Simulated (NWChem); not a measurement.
System: C₃H₅Br; SMILES C(/Br)=C/C

```xyz
9

C     -0.8760     2.1946     0.0000
C      0.5484     1.7319     0.0000
C      1.0183     0.4864     0.0000
Br    -0.0692    -1.0931     0.0000
H     -1.5769     1.3567     0.0000
H     -1.0786     2.8170    -0.8813
H     -1.0786     2.8170     0.8813
H      1.3123     2.5113     0.0000
H      2.0729     0.2416     0.0000
```
Atoms are numbered in this order, from 1.

Program: NWChem. Pople sets run with spherical d functions. STO-3G and 3-21G are far too small for this property and stand as cheap habits. The geometry was optimised at B3LYP/6-31G* (spherical d). B3LYP is NWChem's, with the RPA form of VWN correlation. Field at 589 nm.

Problem. Order these by “isotropic polarisability (bohr³)”, lowest first: B3LYP/def2-SVP; B3LYP/STO-3G; B3LYP/aug-cc-pVDZ.

Solution. B3LYP/STO-3G (24.1), B3LYP/def2-SVP (50.0), B3LYP/aug-cc-pVDZ (63.7)
